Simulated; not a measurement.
**Be2Au: from a guess to a relaxed structure**

Aim: relax a trial structure of Be2Au and see where it ends.

Method: DFT PBE, scalar-relativistic, plane waves, PAW.

### 1 The structure to begin with

It takes space group Fm-3m (No. 225, cubic). The conventional cell has a = 5.008 Å, b = 5.008 Å, c = 5.008 Å, α = 90.00°, β = 90.00°, γ = 90.00°. Be (site symmetry -43m) is surrounded by 4 Au at 2.17 Å. Au (site symmetry m-3m) is surrounded by 8 Be at 2.17 Å.

Structure file:

```
CELL_PARAMETERS angstrom
0.00000 2.50380 2.50380
2.50380 0.00000 2.50380
2.50380 2.50380 0.00000
ATOMIC_POSITIONS crystal
Be 0.25000 0.25000 0.25000
Be 0.75000 0.75000 0.75000
Au 0.00000 0.00000 0.00000
```

A structure generator made this guess: species swapped into a database cell of EuF2 (Fm-3m, No. 225), with Au on the Eu sites and Be on the F sites. Lengths come from tabulated atomic sizes and are only a guess.

### 2 The guess as it stands, on a coarse mesh

Input file input.yaml:

```yaml
crystal:
  lattice:
    - [0.0, 2.50379591, 2.50379591]
    - [2.50379591, 0.0, 2.50379591]
    - [2.50379591, 2.50379591, 0.0]
  atoms:
    - { symbol: Be, position: [0.25, 0.25, 0.25] }
    - { symbol: Be, position: [0.75, 0.75, 0.75] }
    - { symbol: Au, position: [0.0, 0.0, 0.0] }
basis:
  ecutwfc: 420
kpoints:
  mp_grid: { grid: [6, 6, 6] }
hamiltonian:
  xc: pbe
scf:
  occupations: { method: gaussian, width: 0.1 }
  lower_state_search: "off"
output:
  forces: true
  stress: true
  eigenvalues: true
```

Command:

```
dft run input.yaml --threads 1 --pin off --max-ram 2048MiB --backend cpu --events-out ev --progress --plain --runs-dir out
```

Log (excerpt; [...] marks lines left out):

```text
Warning: RAYON_NUM_THREADS=1 ignored (pool sized by the plan → 1); use --threads N
[...]
Pseudopotentials: kind: paw
Pseudopotential: Be, paw, valence charge 2, recommended cutoff 420 eV (normal), Be.paw
Pseudopotential: Au, paw, valence charge 19, recommended cutoff 420 eV (normal), Au.paw
Functional definition: PBE
[...]
Crystal: 3 atoms, lattice volume = 31.393 Å³
Basis set: ecut = 420 eV, 609 PW (Γ), exchange–correlation on 48×48×48 points (8 copies of the dense FFT grid, shifted against one another)
Bands: 16, of which v1, the nominal top of the filled ones, is band 12 counted from 1 (11 counted from 0)
Symmetry: 48 space group operations
Space group: Fm-3m (ITA 225), of the structure as read, at distance tolerance 3.2e-5 Å
k-points: 16 of 216
[...]
SCF iter   1: F=—  HF=-13333.326272 eV  |F-HF|=—  |Δ(HF+E_count)|=         —  Δρ=4.73e-3  dr2=9.99e-3  ethr=1.77e-3  ⟨swp⟩=5.4  Hψ=1336  notcnv=0
[...]
SCF iter   6: F=-13333.323708 eV  HF=-13333.323708 eV  |F-HF|=5.09e-10  |Δ(HF+E_count)|=   1.13e-9  Δρ=3.60e-6  dr2=8.54e-10  ethr=1.98e-10  ⟨swp⟩=3.8  Hψ=994  notcnv=0
[...]
SCF converged after 6 iterations
Free energy (F): -13333.323708 eV
[...]
E sigma→0 (E₀):  -13333.322408 eV
Entropy (-TS):   -0.002599 eV (-0.866 meV/atom)
Fermi energy:    15.751762 eV
[...]
--- Forces (eV/Å), atoms counted from 1 ---
  atom   1  Be    -0.00000000    -0.00000000     0.00000000
  atom   2  Be    -0.00000000     0.00000000     0.00000000
  atom   3  Au    -0.00000000    -0.00000000     0.00000000
[...]
--- Stress (GPa, compression-positive) ---
       51.502104      -0.000000      -0.000000
        0.000000      51.502104      -0.000000
        0.000000       0.000000      51.502104
  P = ⅓ Tr σ = 51.5021 GPa (515.021 kbar)
--- Band table (eV; the first three rows and the last of 16) ---
  k-point 0: bands = ["-91.8628", "-43.2996", "-43.2996", "-43.2996", "4.4601", "7.7756", "7.7756", "7.7756", "9.7235", "9.7235", "23.3889", "23.3889", "23.3889", "23.5060", "23.5060", "23.5060"]
[...]
```

Run time: 0.45 s. Hardware: 1 thread of Intel Xeon 6975P-C (Granite Rapids), shared host; peak memory 0.3 GiB.

From the probe: pressure 51.5 GPa, largest force 0.00 eV/Å, gap on this mesh none (metal). A guess like this is first relaxed loosely on the coarse mesh.

### 3 A loose first relaxation

Edit input.yaml of step 2 so:

```diff
@@ -22 +22,6 @@
   eigenvalues: true
+relax:
+  adjacent_minimum: "off"
+  f_tol: 0.04
+  max_steps: 70
+  cell: { stress_tol: 0.4 }
```

Command:

```
dft run input.yaml --threads 1 --pin off --max-ram 2048MiB --backend cpu --events-out ev --progress --plain --runs-dir out
```

Log:

```text
Warning: RAYON_NUM_THREADS=1 ignored (pool sized by the plan → 1); use --threads N
Engine: dft, x86_64-unknown-linux-gnu
[... 4 set-up lines as earlier in the session ...]
  parameter kappa = 0.804
  parameter beta = 0.06672455060314922
  exchange = pbe_x(kappa = kappa, mu = beta*pi^2/3)
  correlation = pbe_c(beta = beta)
Crystal: 3 atoms, lattice volume = 31.393 Å³
Basis set: ecut = 420 eV, 609 PW (Γ), exchange–correlation on 48×48×48 points (8 copies of the dense FFT grid, shifted against one another)
Bands: 16, of which v1, the nominal top of the filled ones, is band 12 counted from 1 (11 counted from 0)
[... 2 set-up lines as earlier in the session ...]
k-points: 16 of 216
Non-local potential: Be, projectors of the file, l = 0: 2, l = 1: 2, l = 2: 1
Non-local potential: Au, projectors of the file, l = 0: 3, l = 1: 2, l = 2: 2, l = 3: 1
PAW form: soft (Blöchl's): semilocal exchange-correlation on the pseudo side does not see the compensation charge
PAW one-centre angular grid: Be, 110 points (default); XC on 64 Gauss nodes
PAW one-centre angular grid: Au, 590 points (default); XC on 64 Gauss nodes
Initial density: superposition of atomic densities (neutral atoms: chi_scale 0, normalization atom), corrected by the library's trained network
Initial wavefunctions: pseudopotential atomic-orbital guess
Functional: x = pbe(κ = 0.804, μ = 0.2195149727645171), c = pbe(β = 0.06672455060314922)
SCF iter   1: F=—  HF=-13333.326272 eV  |F-HF|=—  |Δ(HF+E_count)|=         —  Δρ=4.73e-3  dr2=9.99e-3  ethr=1.77e-3  ⟨swp⟩=5.4  Hψ=1336  notcnv=0
preconditioner: auto → none  [insulator: Δε(μ)=0.444 eV  Ē_g=12.254 eV  σ=0.100 eV  W_gap=0.68  n_scr=14 (ndim 8)  ℏωp=25.7 eV  f_vac=0.000  D(μ)=0.54/eV (n_scr^D=0)  ε∞_Penn≈5.4]
SCF iter   2: F=—  HF=-13333.324252 eV  |F-HF|=—  |Δ(HF+E_count)|=   2.02e-3  Δρ=2.91e-3  dr2=1.88e-3  ethr=4.34e-5  ⟨swp⟩=2.2  Hψ=477  notcnv=0
SCF iter   3: F=—  HF=-13333.323700 eV  |F-HF|=—  |Δ(HF+E_count)|=   5.52e-4  Δρ=9.71e-4  dr2=1.88e-4  ethr=8.17e-6  ⟨swp⟩=2.5  Hψ=412  notcnv=0
SCF iter   4: F=—  HF=-13333.323667 eV  |F-HF|=—  |Δ(HF+E_count)|=   3.33e-5  Δρ=2.08e-4  dr2=5.09e-6  ethr=8.16e-7  ⟨swp⟩=2.2  Hψ=424  notcnv=0
SCF iter   5: F=—  HF=-13333.323708 eV  |F-HF|=—  |Δ(HF+E_count)|=   4.05e-5  Δρ=1.33e-5  dr2=4.56e-8  ethr=2.21e-8  ⟨swp⟩=2.6  Hψ=370  notcnv=0
SCF iter   6: F=-13333.323708 eV  HF=-13333.323708 eV  |F-HF|=5.09e-10  |Δ(HF+E_count)|=   1.13e-9  Δρ=3.60e-6  dr2=8.54e-10  ethr=1.98e-10  ⟨swp⟩=3.8  Hψ=994  notcnv=0
SCF 1 converged in 6 iterations: F = -13333.323708 eV  dr2 = 8.54e-10
relax step   1: F+E_penalty+E_count = -13333.32370759 eV  Δ(F+E_penalty+E_count) = +0.000e0 eV  max|allowed force component| = 1.542e-17 eV/Å  Δτ_max = 0.0000 Å  P = +51.502 GPa  Ω = 31.393 Å³  (6 SCF iters, dr2 threshold 1.00e-7 eV, accepted)
Crystal: 3 atoms, lattice volume = 36.211 Å³
Basis set: ecut = 420 eV, 725 PW (Γ), exchange–correlation on 48×48×48 points (8 copies of the dense FFT grid, shifted against one another)
Initial density: handed on by an earlier stage of this run
Initial wavefunctions: those handed on with the density
iter 1 solved again at ethr=1.22e-3 eV; its pass at ethr=3.10e-3 eV (dr2=2.80e-1 eV) is discarded
SCF iter   1: F=—  HF=-13334.400261 eV  |F-HF|=—  |Δ(HF+E_count)|=         —  Δρ=2.25e-2  dr2=2.84e-1  ethr=1.22e-3  ⟨swp⟩=1.0  Hψ=1707  notcnv=0
preconditioner: auto → none  [insulator: Δε(μ)=0.407 eV  Ē_g=11.435 eV  σ=0.100 eV  W_gap=0.70  n_scr=14 (ndim 8)  ℏωp=23.9 eV  f_vac=0.003  D(μ)=0.60/eV (n_scr^D=0)  ε∞_Penn≈5.4]
SCF iter   2: F=—  HF=-13334.337993 eV  |F-HF|=—  |Δ(HF+E_count)|=   6.23e-2  Δρ=1.62e-2  dr2=8.78e-2  ethr=1.22e-3  ⟨swp⟩=2.1  Hψ=448  notcnv=0
SCF iter   3: F=—  HF=-13334.314410 eV  |F-HF|=—  |Δ(HF+E_count)|=   2.36e-2  Δρ=4.51e-3  dr2=5.02e-3  ethr=3.82e-4  ⟨swp⟩=2.5  Hψ=545  notcnv=0  defer=4
SCF iter   4: F=—  HF=-13334.312898 eV  |F-HF|=—  |Δ(HF+E_count)|=   1.51e-3  Δρ=4.64e-4  dr2=3.80e-5  ethr=2.18e-5  ⟨swp⟩=2.0  Hψ=406  notcnv=0  defer=4
SCF iter   5: F=—  HF=-13334.312888 eV  |F-HF|=—  |Δ(HF+E_count)|=   9.93e-6  Δρ=8.33e-5  dr2=1.78e-6  ethr=1.65e-7  ⟨swp⟩=2.1  Hψ=355  notcnv=0  defer=4
SCF iter   6: F=-13334.312888 eV  HF=-13334.312888 eV  |F-HF|=8.85e-9  |Δ(HF+E_count)|=   3.00e-8  Δρ=1.74e-5  dr2=3.19e-8  ethr=1.30e-9  ⟨swp⟩=7.3  Hψ=1253  notcnv=0
SCF 2 converged in 6 iterations: F = -13334.312888 eV  dr2 = 3.19e-8
relax step   2: F+E_penalty+E_count = -13334.31288793 eV  Δ(F+E_penalty+E_count) = -9.892e-1 eV  max|allowed force component| = 1.488e-16 eV/Å  Δτ_max = 0.0000 Å  P = +17.944 GPa  Ω = 36.211 Å³  energy of the carried Pulay correction = -1.914e-3 eV  (6 SCF iters, dr2 threshold 3.00e-7 eV, accepted)
Crystal: 3 atoms, lattice volume = 39.440 Å³
Basis set: ecut = 420 eV, 749 PW (Γ), exchange–correlation on 48×48×48 points (8 copies of the dense FFT grid, shifted against one another)
iter 1 solved again at ethr=4.63e-4 eV; its pass at ethr=3.10e-3 eV (dr2=1.06e-1 eV) is discarded
SCF iter   1: F=—  HF=-13334.565857 eV  |F-HF|=—  |Δ(HF+E_count)|=         —  Δρ=1.30e-2  dr2=1.09e-1  ethr=4.63e-4  ⟨swp⟩=1.0  Hψ=1571  notcnv=0
preconditioner: auto → none  [insulator: Δε(μ)=0.438 eV  Ē_g=10.659 eV  σ=0.100 eV  W_gap=0.88  n_scr=14 (ndim 8)  ℏωp=22.9 eV  f_vac=0.003  D(μ)=0.66/eV (n_scr^D=0)  ε∞_Penn≈5.6]
SCF iter   2: F=—  HF=-13334.543864 eV  |F-HF|=—  |Δ(HF+E_count)|=   2.20e-2  Δρ=1.01e-2  dr2=3.95e-2  ethr=4.63e-4  ⟨swp⟩=2.0  Hψ=446  notcnv=0
SCF iter   3: F=—  HF=-13334.533362 eV  |F-HF|=—  |Δ(HF+E_count)|=   1.05e-2  Δρ=2.53e-3  dr2=1.73e-3  ethr=1.72e-4  ⟨swp⟩=2.5  Hψ=530  notcnv=0  defer=2
SCF iter   4: F=—  HF=-13334.532806 eV  |F-HF|=—  |Δ(HF+E_count)|=   5.56e-4  Δρ=2.38e-4  dr2=1.24e-5  ethr=7.54e-6  ⟨swp⟩=2.0  Hψ=407  notcnv=0  defer=2
SCF iter   5: F=—  HF=-13334.532713 eV  |F-HF|=—  |Δ(HF+E_count)|=   9.26e-5  Δρ=4.71e-5  dr2=7.16e-7  ethr=5.38e-8  ⟨swp⟩=2.1  Hψ=368  notcnv=0  defer=2
SCF iter   6: F=-13334.532713 eV  HF=-13334.532713 eV  |F-HF|=3.87e-9  |Δ(HF+E_count)|=   6.55e-8  Δρ=8.10e-6  dr2=6.79e-9  ethr=1.30e-9  ⟨swp⟩=6.5  Hψ=1159  notcnv=0
SCF 3 converged in 6 iterations: F = -13334.532713 eV  dr2 = 6.79e-9
relax step   3: F+E_penalty+E_count = -13334.53271333 eV  Δ(F+E_penalty+E_count) = -2.198e-1 eV  max|allowed force component| = 1.079e-16 eV/Å  Δτ_max = 0.0000 Å  P = +4.832 GPa  Ω = 39.440 Å³  energy of the carried Pulay correction = -3.052e-3 eV  (6 SCF iters, dr2 threshold 3.00e-7 eV, accepted)
Crystal: 3 atoms, lattice volume = 41.262 Å³
Basis set: ecut = 420 eV, 869 PW (Γ), exchange–correlation on 48×48×48 points (8 copies of the dense FFT grid, shifted against one another)
iter 1 solved again at ethr=1.27e-4 eV; its pass at ethr=3.10e-3 eV (dr2=2.91e-2 eV) is discarded
SCF iter   1: F=—  HF=-13334.563543 eV  |F-HF|=—  |Δ(HF+E_count)|=         —  Δρ=6.63e-3  dr2=3.00e-2  ethr=1.27e-4  ⟨swp⟩=1.0  Hψ=1538  notcnv=0
preconditioner: auto → none  [insulator: Δε(μ)=0.402 eV  Ē_g=10.233 eV  σ=0.100 eV  W_gap=0.88  n_scr=14 (ndim 8)  ℏωp=22.4 eV  f_vac=0.003  D(μ)=0.65/eV (n_scr^D=0)  ε∞_Penn≈5.8]
SCF iter   2: F=—  HF=-13334.557915 eV  |F-HF|=—  |Δ(HF+E_count)|=   5.63e-3  Δρ=5.27e-3  dr2=1.18e-2  ethr=1.27e-4  ⟨swp⟩=2.1  Hψ=439  notcnv=0
SCF iter   3: F=—  HF=-13334.554796 eV  |F-HF|=—  |Δ(HF+E_count)|=   3.12e-3  Δρ=1.26e-3  dr2=4.43e-4  ethr=5.14e-5  ⟨swp⟩=2.4  Hψ=476  notcnv=0
SCF iter   4: F=—  HF=-13334.554632 eV  |F-HF|=—  |Δ(HF+E_count)|=   1.63e-4  Δρ=1.29e-4  dr2=4.08e-6  ethr=1.93e-6  ⟨swp⟩=2.1  Hψ=453  notcnv=0
SCF iter   5: F=—  HF=-13334.554516 eV  |F-HF|=—  |Δ(HF+E_count)|=   1.16e-4  Δρ=1.91e-5  dr2=1.82e-7  ethr=1.30e-9  ⟨swp⟩=7.2  Hψ=1304  notcnv=0
SCF iter   6: F=-13334.554516 eV  HF=-13334.554516 eV  |F-HF|=6.20e-10  |Δ(HF+E_count)|=   2.36e-8  Δρ=3.44e-6  dr2=1.09e-9  ethr=7.92e-10  ⟨swp⟩=2.5  Hψ=856  notcnv=0
SCF 4 converged in 6 iterations: F = -13334.554516 eV  dr2 = 1.09e-9
relax step   4: F+E_penalty+E_count = -13334.55451605 eV  Δ(F+E_penalty+E_count) = -2.180e-2 eV  max|allowed force component| = 1.696e-16 eV/Å  Δτ_max = 0.0000 Å  P = -0.707 GPa  Ω = 41.262 Å³  energy of the carried Pulay correction = -3.650e-3 eV  (6 SCF iters, dr2 threshold 3.00e-7 eV, accepted)
Crystal: 3 atoms, lattice volume = 41.020 Å³
Basis set: ecut = 420 eV, 821 PW (Γ), exchange–correlation on 48×48×48 points (8 copies of the dense FFT grid, shifted against one another)
iter 1 solved again at ethr=1.62e-6 eV; its pass at ethr=3.10e-3 eV (dr2=3.72e-4 eV) is discarded
SCF iter   1: F=—  HF=-13334.555417 eV  |F-HF|=—  |Δ(HF+E_count)|=         —  Δρ=8.60e-4  dr2=4.96e-4  ethr=1.62e-6  ⟨swp⟩=2.1  Hψ=1432  notcnv=0
preconditioner: auto → none  [insulator: Δε(μ)=0.430 eV  Ē_g=10.168 eV  σ=0.100 eV  W_gap=0.88  n_scr=14 (ndim 8)  ℏωp=22.5 eV  f_vac=0.003  D(μ)=0.65/eV (n_scr^D=0)  ε∞_Penn≈5.9]
SCF iter   2: F=—  HF=-13334.555332 eV  |F-HF|=—  |Δ(HF+E_count)|=   8.55e-5  Δρ=6.84e-4  dr2=1.98e-4  ethr=1.62e-6  ⟨swp⟩=2.0  Hψ=373  notcnv=0
SCF iter   3: F=—  HF=-13334.555158 eV  |F-HF|=—  |Δ(HF+E_count)|=   1.73e-4  Δρ=1.62e-4  dr2=6.78e-6  ethr=8.63e-7  ⟨swp⟩=2.2  Hψ=367  notcnv=0
SCF iter   4: F=-13334.555156 eV  HF=-13334.555156 eV  |F-HF|=2.08e-8  |Δ(HF+E_count)|=   2.46e-6  Δρ=1.64e-5  dr2=5.27e-8  ethr=1.30e-9  ⟨swp⟩=3.5  Hψ=1109  notcnv=0
SCF 5 converged in 4 iterations: F = -13334.555156 eV  dr2 = 5.27e-8
relax step   5: F+E_penalty+E_count = -13334.55515584 eV  Δ(F+E_penalty+E_count) = -6.398e-4 eV  max|allowed force component| = 2.220e-16 eV/Å  Δτ_max = 0.0000 Å  P = -0.034 GPa  Ω = 41.020 Å³  energy of the carried Pulay correction = -3.572e-3 eV  (4 SCF iters, dr2 threshold 3.00e-7 eV, accepted)
Basis set: ecut = 420 eV, 821 PW (Γ), exchange–correlation on 54×54×54 points (8 copies of the dense FFT grid, shifted against one another)
Initial wavefunctions: pseudopotential atomic-orbital guess (no wavefunctions were taken with the density)
iter 1 solved again at ethr=5.10e-7 eV; its pass at ethr=3.10e-3 eV (dr2=1.17e-4 eV) is discarded
SCF iter   1: F=—  HF=-13334.546078 eV  |F-HF|=—  |Δ(HF+E_count)|=         —  Δρ=2.75e-3  dr2=1.06e-4  ethr=5.10e-7  ⟨swp⟩=3.1  Hψ=1927  notcnv=0
preconditioner: auto → none  [insulator: Δε(μ)=0.430 eV  Ē_g=10.183 eV  σ=0.100 eV  W_gap=0.88  n_scr=14 (ndim 8)  ℏωp=22.5 eV  f_vac=0.002  D(μ)=0.65/eV (n_scr^D=0)  ε∞_Penn≈5.9]
SCF iter   2: F=—  HF=-13334.558658 eV  |F-HF|=—  |Δ(HF+E_count)|=   1.26e-2  Δρ=1.38e-3  dr2=3.14e-5  ethr=4.61e-7  ⟨swp⟩=2.0  Hψ=371  notcnv=0
SCF iter   3: F=—  HF=-13334.562002 eV  |F-HF|=—  |Δ(HF+E_count)|=   3.34e-3  Δρ=6.10e-4  dr2=1.21e-5  ethr=1.37e-7  ⟨swp⟩=2.0  Hψ=372  notcnv=0
SCF iter   4: F=—  HF=-13334.562733 eV  |F-HF|=—  |Δ(HF+E_count)|=   7.31e-4  Δρ=1.06e-4  dr2=3.71e-7  ethr=5.28e-8  ⟨swp⟩=2.1  Hψ=372  notcnv=0
SCF iter   5: F=—  HF=-13334.562759 eV  |F-HF|=—  |Δ(HF+E_count)|=   2.60e-5  Δρ=8.29e-6  dr2=1.02e-8  ethr=1.61e-9  ⟨swp⟩=2.1  Hψ=370  notcnv=0
SCF iter   6: F=-13334.562759 eV  HF=-13334.562759 eV  |F-HF|=6.78e-10  |Δ(HF+E_count)|=   1.23e-7  Δρ=7.96e-7  dr2=3.34e-10  ethr=8.35e-12  ⟨swp⟩=4.9  Hψ=854  notcnv=0
SCF 6 converged in 6 iterations: F = -13334.562759 eV  dr2 = 3.34e-10
relax step   6: F+E_penalty+E_count = -13334.56275918 eV  Δ(F+E_penalty+E_count) = -7.603e-3 eV  max|allowed force component| = 1.758e-16 eV/Å  Δτ_max = 0.0000 Å  P = +0.278 GPa  Ω = 41.020 Å³  stress off target by 2.78e-1 GPa  SCF on the basis re-selected at this cell (its energy is not comparable with the rows above)  (6 SCF iters)
basis re-selected at this cell: Δ(F+E_penalty+E_count) = -7.603e-3 eV, ΔP = +0.312 GPa vs the last step (what re-selecting the basis moved, of the pressure what is left beyond the Pulay correction that the steps carried, after the strain that the cell walked since its last selection, with what the two solves' SCF thresholds leave and, on support functions, any second-order correction that the steps lacked; it is no measure of the basis error at this ecutwfc). The dense FFT grid was sized anew with the basis: this SCF ran on 27×27×27 points, the steps before it on 24×24×24, so part of this shift can come from that change (see relax.cell in the input reference). This SCF's stress stands 2.78e-1 GPa from its target on what of the cell is left free (relax.cell.stress_tol is 4.00e-1 GPa) and its largest allowed force component is 1.76e-16 eV/Å (relax.f_tol is 4.00e-2 eV/Å): within both
SCF converged after 6 iterations
Free energy (F): -13334.562759 eV
Harris-Foulkes:  -13334.562759 eV  (|F-HF|=6.78e-10)
Internal energy: -13334.559510 eV  (E = F + TS)
E sigma→0 (E₀):  -13334.561135 eV
Entropy (-TS):   -0.003249 eV (-1.083 meV/atom)
Fermi energy:    11.016366 eV
--- Per-component energies (eV) ---
  E_band       = -381.207580
  E_kinetic    = 640.435947
  E_local      = -2710.175231  (includes V_loc(G=0)·N_el)
  E_nonlocal   = 78.277926
  E_hartree    = 1143.805425
  E_xc         = -266.994062
  E_vxc        = -316.240109  (∫ρ·V_xc dr)
  E_paw        = -9823.179135  (= ΣΔE_a)
  E_vpaw       = -361.118682  (= ΣTr[D̂ρ^β])
  E_aug_tail   = 0.001408  (compensation charges beyond the density's cutoff)
  E_ewald      = -2396.731789
  E_smearing   = -0.003249  (= −TS)
  E_closure    = 0.000000  (closes the sum)
  Σ components = -13334.562759   (vs F -13334.562759, Δ=0.00e0)
--- Forces (eV/Å), atoms counted from 1 ---
  atom   1  Be    -0.00000000     0.00000000     0.00000000
  atom   2  Be     0.00000000    -0.00000000    -0.00000000
  atom   3  Au    -0.00000000     0.00000000    -0.00000000
  max |Σ_I F_I| component: 5.55e-17 eV/Å
--- Stress (GPa, compression-positive) ---
        0.277685       0.000000       0.000000
        0.000000       0.277685       0.000000
        0.000000       0.000000       0.277685
  P = ⅓ Tr σ = 0.2777 GPa (2.777 kbar)
--- Band table (eV; the first three rows and the last of 16) ---
  k-point 0: bands = ["-95.6367", "-47.0284", "-47.0284", "-47.0284", "1.7248", "4.7777", "4.7777", "4.7777", "6.1090", "6.1090", "17.1524", "17.1524", "17.1524", "17.5059", "17.5059", "17.5059"]
  k-point 1: bands = ["-95.6366", "-47.0295", "-47.0286", "-47.0286", "2.1213", "4.7738", "4.9033", "4.9033", "6.0795", "6.0795", "13.3703", "15.5681", "15.5681", "17.7217", "17.7685", "17.7685"]
  k-point 2: bands = ["-95.6366", "-47.0317", "-47.0290", "-47.0290", "3.0915", "5.0216", "5.0868", "5.0868", "6.1504", "6.1504", "9.5491", "13.9887", "13.9887", "17.4351", "17.5072", "17.5072"]
  k-point 15: bands = ["-95.6366", "-47.0320", "-47.0309", "-47.0304", "4.7223", "4.7739", "5.3458", "5.9793", "6.0033", "7.0868", "8.3185", "9.6399", "10.3701", "17.3363", "18.3520", "19.4369"]
--- Relaxed structure (5 steps of the walk, 5 accepted, 1 SCFs on fresh bases) ---
  F+E_penalty+E_count = -13334.56275918 eV   max|allowed force component| = 1.758e-16 eV/Å   (the final SCF, on the basis selected at the relaxed cell)
  cell:  # Å, volume = 41.0201 Å³
    - [1.7977108557504002e-33, 2.7372995831196456, 2.7372995831196456]
    - [2.7372995831196456, -3.0094540173233825e-33, 2.7372995831196456]
    - [2.7372995831196456, 2.7372995831196456, -1.7149111498214216e-33]
  atoms:
    - { symbol: Be, position: [0.24999999999999997, 0.24999999999999997, 0.24999999999999997] }
    - { symbol: Be, position: [0.75, 0.75, 0.75] }
    - { symbol: Au, position: [1.6314704305128982e-34, -1.3537023027824573e-34, 7.59522224262916e-37] }
```

Wall time 2.6 s (1 thread of Intel Xeon 6975P-C (Granite Rapids), shared host); peak memory 0.33 GiB.

Relaxation path:

| step | energy from step 1 (eV/cell) | largest force component (eV/Å) | pressure (GPa) | volume (Å³) |
| --- | --- | --- | --- | --- |
| 1 | 0.0000 | 0.0000 | 51.50 | 31.39 |
| 2 | -0.9892 | 0.0000 | 17.94 | 36.21 |
| 3 | -1.2090 | 0.0000 | 4.83 | 39.44 |
| 4 | -1.2308 | 0.0000 | -0.71 | 41.26 |
| 5 | -1.2314 | 0.0000 | -0.03 | 41.02 |
| 6 | -1.2391 | 0.0000 | 0.28 | 41.02 |

Step 1 is the start. Step 6 repeats the geometry before it on a plane-wave basis chosen anew for that cell, so its energy need not be comparable with the rows above.

Lengths and angles in the start's conventional setting:

|  | before | after | change |
| --- | --- | --- | --- |
| a (Å) | 5.008 | 5.475 | +9.3 % |
| b (Å) | 5.008 | 5.475 | +9.3 % |
| c (Å) | 5.008 | 5.475 | +9.3 % |
| volume (Å³/atom) | 10.46 | 13.67 | +30.7 % |
| shortest distance (Å) | 2.168 | 2.371 | +9.3 % |
| space group (0.01 Å) | Fm-3m | Fm-3m | same |

The run keeps the 48 symmetry operations of the start, so it could not have lowered the symmetry.

(Part 1 of 2 ends here.)
